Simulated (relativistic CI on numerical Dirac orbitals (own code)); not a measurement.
# Mc XVII (Mc¹⁶⁺): levels and lines, part 2 of 2

Aim: the low levels of Mc¹⁶⁺, their labels and the strongest lines; runs with one setting changed show what the result hangs on.

Calculated with an in-house relativistic CI code, version 4; Dirac-Coulomb-Breit CI, KLI orbitals optimised for each configuration.

## 3. Correlation estimate p86

Input settings:

```ini
atom Mc  Z=115  charge=16  electrons=99
nucleus A=290  rms_radius_fm=6.1036
hamiltonian dirac-coulomb  breit=on  qed=on  c_scale=1
orbitals kli  potential=per-configuration
slater_scale 1
correlation p86
mixing on
configurations
  [Rn] 5f13
  [Xe] 4f14 5d10 5f14 6s2 6p5
  [Xe] 4f14 5d10 5f13 6s2 6p5 6d
  [Xe] 4f14 5d10 5f14 6s 6p6
  [Xe] 4f14 5d10 5f13 6s2 6p5 6f
  [Xe] 4f14 5d10 5f13 6s 6p6 6d
  [Rn] 5f12 5g
  [Xe] 4f14 5d10 5f13 6s2 6p5 7s
  [Rn] 5f12 6d
  [Xe] 4f14 5d9 5f14 6s2 6p6
  [Xe] 4f14 5d10 5f13 6s2 6p5 6g
end
```

Result record:

```text
status: converged
levels [i, E_cm, J2, conf, term, w_term, w_jj]:
  - [0, 0, 3, "5d10 5f14 6s2 6p5", "2P*", 0.9996, 0.9996]
  - [1, 441293.63, 7, "5d10 5f13 6s2 6p6", "2F*", 0.9996, 0.9996]
  - [2, 505873.67, 5, "5d10 5f13 6s2 6p6", "2F*", 0.9996, 0.9996]
  - [3, 559924.08, 1, "5d10 5f14 6s2 6p5", "2P*", 0.9987, 0.9987]
  - [4, 915578.81, 7, "5d10 5f13 6s2 6p5 6d", "4D", 0.5217, 0.9827]
  - [5, 927797.27, 5, "5d10 5f13 6s2 6p5 6d", "4P", 0.4346, 0.9656]
  - [6, 928728.28, 7, "5d10 5f13 6s2 6p5 6d", "4D", 0.3232, 0.938]
  - [7, 930891.81, 9, "5d10 5f13 6s2 6p5 6d", "4G", 0.3439, 0.9469]
  - [8, 932671.91, 3, "5d10 5f13 6s2 6p5 6d", "2P", 0.3877, 0.9833]
  - [9, 937726.37, 11, "5d10 5f13 6s2 6p5 6d", "2H", 0.378, 0.9823]
  - [10, 937907.63, 5, "5d10 5f13 6s2 6p5 6d", "2F", 0.2985, 0.9502]
  - [11, 938135.33, 1, "5d10 5f14 6s 6p6", "2S", 0.3267, 0.6162]
  - "... 188 more rows left out ..."
n_levels_all: 754
total_energy [Ha]: -50731.290616
configurations [conf, odd, states, E_av_cm, breit_Ha, qed_Ha, corr_Ha]:
  - ["5d10 5f13 6s2 6p6", 1, 14, 469512, 88.8, 62.67, -7.884]
  - ["5d10 5f14 6s2 6p5", 1, 6, 187754, 88.78, 62.66, -7.896]
  - ["5d10 5f13 6s2 6p5 6d", 0, 840, 1.20916e+06, 88.79, 62.66, -7.871]
  - ["5d10 5f14 6s 6p6", 0, 2, 974539, 88.77, 62.64, -7.889]
  - ["5d10 5f13 6s2 6p5 6f", 1, 1176, 1.82524e+06, 88.78, 62.66, -7.851]
  - ["5d10 5f13 6s 6p6 6d", 1, 280, 2.00385e+06, 88.78, 62.65, -7.865]
  - ["5d10 5f12 6s2 6p6 5g", 0, 1638, 2.09622e+06, 88.8, 62.67, -7.873]
  - ["5d10 5f13 6s2 6p5 7s", 0, 168, 1.49525e+06, 88.79, 62.67, -7.847]
  - ["5d10 5f12 6s2 6p6 6d", 0, 910, 1.51853e+06, 88.81, 62.67, -7.86]
  - ["5d9 5f14 6s2 6p6", 0, 10, 2.37222e+06, 88.78, 62.67, -7.881]
  - ["5d10 5f13 6s2 6p5 6g", 0, 1512, 2.34225e+06, 88.78, 62.66, -7.838]
```

Run time: 2.5 s. Hardware: 1 thread of Arm Neoverse N1, shared host.

Shifts of the excitation energies against the main run, counted from its lowest level (cm⁻¹): (levels that can't be paired are left out)

```
                                              level  main run    shift
                                5f13 6s2 6p6 2F°7/2    438567  +2726.6
                                5f13 6s2 6p6 2F°5/2    503147  +2726.7
                                         6p5 2P°1/2    559915     +8.8
      5f13 6s2 6p5 6d [5f7/2^7 6p3/2^3 6d3/2] J=7/2    909998  +5581.3
      5f13 6s2 6p5 6d [5f7/2^7 6p3/2^3 6d3/2] J=5/2    922217  +5580.6
 5f13 6s2 6p5 6d [5f7/2^7 6p3/2^3 6d3/2] J=7/2 (ii)    923147  +5581.6
      5f13 6s2 6p5 6d [5f7/2^7 6p3/2^3 6d3/2] J=9/2    925310  +5581.6
      5f13 6s2 6p5 6d [5f7/2^7 6p3/2^3 6d3/2] J=3/2    927091  +5580.6
     5f13 6s2 6p5 6d [5f7/2^7 6p3/2^3 6d3/2] J=11/2    932146  +5580.8
 5f13 6s2 6p5 6d [5f7/2^7 6p3/2^3 6d3/2] J=5/2 (ii)    932326  +5581.5
5f13 6s2 6p5 6d [5f7/2^7 6p3/2^3 6d3/2] J=7/2 (iii)    934449  +5580.4
```

## 4. Without configuration mixing

Settings: those of step 3 with these lines changed.

```diff
@@ -5,4 +5,4 @@
 slater_scale 1
-correlation p86
-mixing on
+correlation none
+mixing off
 configurations
```

Result record:

```text
status: converged
levels [i, E_cm, J2, conf, term, w_term, w_jj]:
  - [0, 0, 3, "5d10 5f14 6s2 6p5", "2P*", 1, 1]
  - [1, 438419.81, 7, "5d10 5f13 6s2 6p6", "2F*", 1, 1]
  - [2, 503011.5, 5, "5d10 5f13 6s2 6p6", "2F*", 1, 1]
  - [3, 561212.52, 1, "5d10 5f14 6s2 6p5", "2P*", 1, 1]
  - [4, 909795.58, 7, "5d10 5f13 6s2 6p5 6d", "4D", 0.5279, 0.9825]
  - [5, 921969.7, 5, "5d10 5f13 6s2 6p5 6d", "4P", 0.4362, 0.9653]
  - [6, 922961.43, 7, "5d10 5f13 6s2 6p5 6d", "4D", 0.3206, 0.9377]
  - [7, 925209.81, 9, "5d10 5f13 6s2 6p5 6d", "4G", 0.344, 0.945]
  - [8, 926643.37, 3, "5d10 5f13 6s2 6p5 6d", "2P", 0.3885, 0.9832]
  - [9, 931716.74, 11, "5d10 5f13 6s2 6p5 6d", "2H", 0.3788, 0.9827]
  - [10, 932181.94, 5, "5d10 5f13 6s2 6p5 6d", "2F", 0.2993, 0.9482]
  - [11, 934061.22, 7, "5d10 5f13 6s2 6p5 6d", "4D", 0.2812, 0.9641]
  - [12, 934990.12, 13, "5d10 5f13 6s2 6p5 6d", "2I", 0.5061, 0.9925]
  - [13, 939205.7, 9, "5d10 5f13 6s2 6p5 6d", "2G", 0.3025, 0.9706]
  - [14, 942824.01, 9, "5d10 5f13 6s2 6p5 6d", "4F", 0.4606, 0.9743]
  - [15, 944042.61, 1, "5d10 5f13 6s2 6p5 6d", "2S", 0.3583, 0.9839]
  - "... 184 more rows left out ..."
n_levels_all: 754
total_energy [Ha]: -50723.391326
configurations [conf, odd, states, E_av_cm, breit_Ha, qed_Ha, corr_Ha]:
  - ["5d10 5f13 6s2 6p6", 1, 14, 466102, 88.8, 62.67, "-"]
  - ["5d10 5f14 6s2 6p5", 1, 6, 187071, 88.78, 62.66, "-"]
  - ["5d10 5f13 6s2 6p5 6d", 0, 840, 1.2029e+06, 88.79, 62.66, "-"]
  - ["5d10 5f14 6s 6p6", 0, 2, 972271, 88.77, 62.64, "-"]
  - ["5d10 5f13 6s2 6p5 6f", 1, 1176, 1.81458e+06, 88.78, 62.66, "-"]
  - ["5d10 5f13 6s 6p6 6d", 1, 280, 1.99642e+06, 88.78, 62.65, "-"]
  - ["5d10 5f12 6s2 6p6 5g", 0, 1638, 2.0904e+06, 88.8, 62.67, "-"]
  - ["5d10 5f13 6s2 6p5 7s", 0, 168, 1.48377e+06, 88.79, 62.67, "-"]
  - ["5d10 5f12 6s2 6p6 6d", 0, 910, 1.50999e+06, 88.81, 62.67, "-"]
  - ["5d9 5f14 6s2 6p6", 0, 10, 2.36828e+06, 88.78, 62.67, "-"]
  - ["5d10 5f13 6s2 6p5 6g", 0, 1512, 2.32885e+06, 88.78, 62.66, "-"]
```

Run time: 2.4 s. Hardware: 1 thread of Arm Neoverse N1, shared host.

How the levels moved (cm⁻¹, from the main run's lowest level):

```
                                              level  main run     shift
                                5f13 6s2 6p6 2F°7/2    438567    -147.2
                                5f13 6s2 6p6 2F°5/2    503147    -135.5
                                         6p5 2P°1/2    559915   +1297.2
      5f13 6s2 6p5 6d [5f7/2^7 6p3/2^3 6d3/2] J=7/2    909998    -201.9
      5f13 6s2 6p5 6d [5f7/2^7 6p3/2^3 6d3/2] J=5/2    922217    -246.9
 5f13 6s2 6p5 6d [5f7/2^7 6p3/2^3 6d3/2] J=7/2 (ii)    923147    -185.3
      5f13 6s2 6p5 6d [5f7/2^7 6p3/2^3 6d3/2] J=9/2    925310    -100.4
      5f13 6s2 6p5 6d [5f7/2^7 6p3/2^3 6d3/2] J=3/2    927091    -447.9
     5f13 6s2 6p5 6d [5f7/2^7 6p3/2^3 6d3/2] J=11/2    932146    -428.8
 5f13 6s2 6p5 6d [5f7/2^7 6p3/2^3 6d3/2] J=5/2 (ii)    932326    -144.2
      5f13 6s2 6p5 6d [5f7/2^7 6p3/2^3 6d3/2] J=1/2    933769  +10274.1
5f13 6s2 6p5 6d [5f7/2^7 6p3/2^3 6d3/2] J=7/2 (iii)    934449    -387.9
```

## 5. The first 3 configurations alone

Input settings:

```ini
atom Mc  Z=115  charge=16  electrons=99
nucleus A=290  rms_radius_fm=6.1036
hamiltonian dirac-coulomb  breit=on  qed=on  c_scale=1
orbitals kli  potential=per-configuration
slater_scale 1
correlation none
mixing on
configurations
  [Rn] 5f13
  [Xe] 4f14 5d10 5f14 6s2 6p5
  [Xe] 4f14 5d10 5f13 6s2 6p5 6d
end
```

Result record:

```text
status: converged
levels [i, E_cm, J2, conf, term, w_term, w_jj]:
  - [0, 0, 3, "5f14 6p5", "2P*", 1, 1]
  - [1, 438419.81, 7, "5f13 6p6", "2F*", 1, 1]
  - [2, 503011.5, 5, "5f13 6p6", "2F*", 1, 1]
  - [3, 561212.52, 1, "5f14 6p5", "2P*", 1, 1]
  - [4, 909795.58, 7, "5f13 6p5 6d", "4D", 0.5279, 0.9825]
  - [5, 921969.7, 5, "5f13 6p5 6d", "4P", 0.4362, 0.9653]
  - [6, 922961.43, 7, "5f13 6p5 6d", "4D", 0.3206, 0.9377]
  - [7, 925209.81, 9, "5f13 6p5 6d", "4G", 0.344, 0.945]
  - [8, 926643.37, 3, "5f13 6p5 6d", "2P", 0.3885, 0.9832]
  - [9, 931716.74, 11, "5f13 6p5 6d", "2H", 0.3788, 0.9827]
  - [10, 932181.94, 5, "5f13 6p5 6d", "2F", 0.2993, 0.9482]
  - [11, 934061.22, 7, "5f13 6p5 6d", "4D", 0.2812, 0.9641]
  - [12, 934990.12, 13, "5f13 6p5 6d", "2I", 0.5061, 0.9925]
  - [13, 939205.7, 9, "5f13 6p5 6d", "2G", 0.3025, 0.9706]
  - [14, 942824.01, 9, "5f13 6p5 6d", "4F", 0.4606, 0.9743]
  - [15, 944042.61, 1, "5f13 6p5 6d", "2S", 0.3583, 0.9839]
  - "... 101 more rows left out ..."
n_levels_all: 117
total_energy [Ha]: -50723.391326
configurations [conf, odd, states, E_av_cm, breit_Ha, qed_Ha, corr_Ha]:
  - ["5f13 6p6", 1, 14, 466102, 88.8, 62.67, "-"]
  - ["5f14 6p5", 1, 6, 187071, 88.78, 62.66, "-"]
  - ["5f13 6p5 6d", 0, 840, 1.2029e+06, 88.79, 62.66, "-"]
```

It took 0.6 s on 1 thread of Arm Neoverse N1, shared host.

Shifts of the excitation energies against the main run, counted from its lowest level (cm⁻¹):

```
                                              level  main run     shift
                                5f13 6s2 6p6 2F°7/2    438567    -147.2
                                5f13 6s2 6p6 2F°5/2    503147    -135.5
                                         6p5 2P°1/2    559915   +1297.2
      5f13 6s2 6p5 6d [5f7/2^7 6p3/2^3 6d3/2] J=7/2    909998    -201.9
      5f13 6s2 6p5 6d [5f7/2^7 6p3/2^3 6d3/2] J=5/2    922217    -246.9
 5f13 6s2 6p5 6d [5f7/2^7 6p3/2^3 6d3/2] J=7/2 (ii)    923147    -185.3
      5f13 6s2 6p5 6d [5f7/2^7 6p3/2^3 6d3/2] J=9/2    925310    -100.4
      5f13 6s2 6p5 6d [5f7/2^7 6p3/2^3 6d3/2] J=3/2    927091    -447.9
     5f13 6s2 6p5 6d [5f7/2^7 6p3/2^3 6d3/2] J=11/2    932146    -428.8
 5f13 6s2 6p5 6d [5f7/2^7 6p3/2^3 6d3/2] J=5/2 (ii)    932326    -144.2
      5f13 6s2 6p5 6d [5f7/2^7 6p3/2^3 6d3/2] J=1/2    933769  +10274.1
5f13 6s2 6p5 6d [5f7/2^7 6p3/2^3 6d3/2] J=7/2 (iii)    934449    -387.9
```

## 6. What each setting moved

The summary covers parts 1 to 2.

| run | time | mean size of shift, levels followed (cm⁻¹) | lowest level |
| --- | --- | --- | --- |
| main run | 2.4 s | 0 | 6p5 2P°3/2 |
| correlation estimate p86 | 2.5 s | 4556 | 6p5 2P°3/2 |
| without configuration mixing | 2.4 s | 1166 | 6p5 2P°3/2 |
| the first 3 configurations alone | 0.6 s | 1166 | 6p5 2P°3/2 |

## 7. Results

| quantity | value |
| --- | --- |
| lowest level | 6p5 2P°3/2 |
| first excitation | 5f13 6s2 6p6 2F°7/2, 438567 cm⁻¹ |
| lowest level of the other parity | 5f13 6s2 6p5 6d [5f7/2^7 6p3/2^3 6d3/2] J=7/2, 909998 cm⁻¹ |
| levels in the model | 754 |
| fastest E1 line (by rate) to the lowest level among the lowest 200 of 754 levels | 9.620 nm, from 5f13 6s2 6p5 6d 2S1/2 + 2P (ii) |

The lowest level is 6p5 2P°3/2, 100 % pure in LS and 100 % in jj coupling; over the low levels the means are 54 and 96 %, so jj coupling describes them better. The largest mover is «correlation estimate p86» (4556 cm⁻¹ on average). The computed lowest level is not of the first configuration typed, so it may not be the ion's true ground level. The first configuration was taken from a lighter ion with as many electrons. Lifetimes count radiative decay inside the model alone.
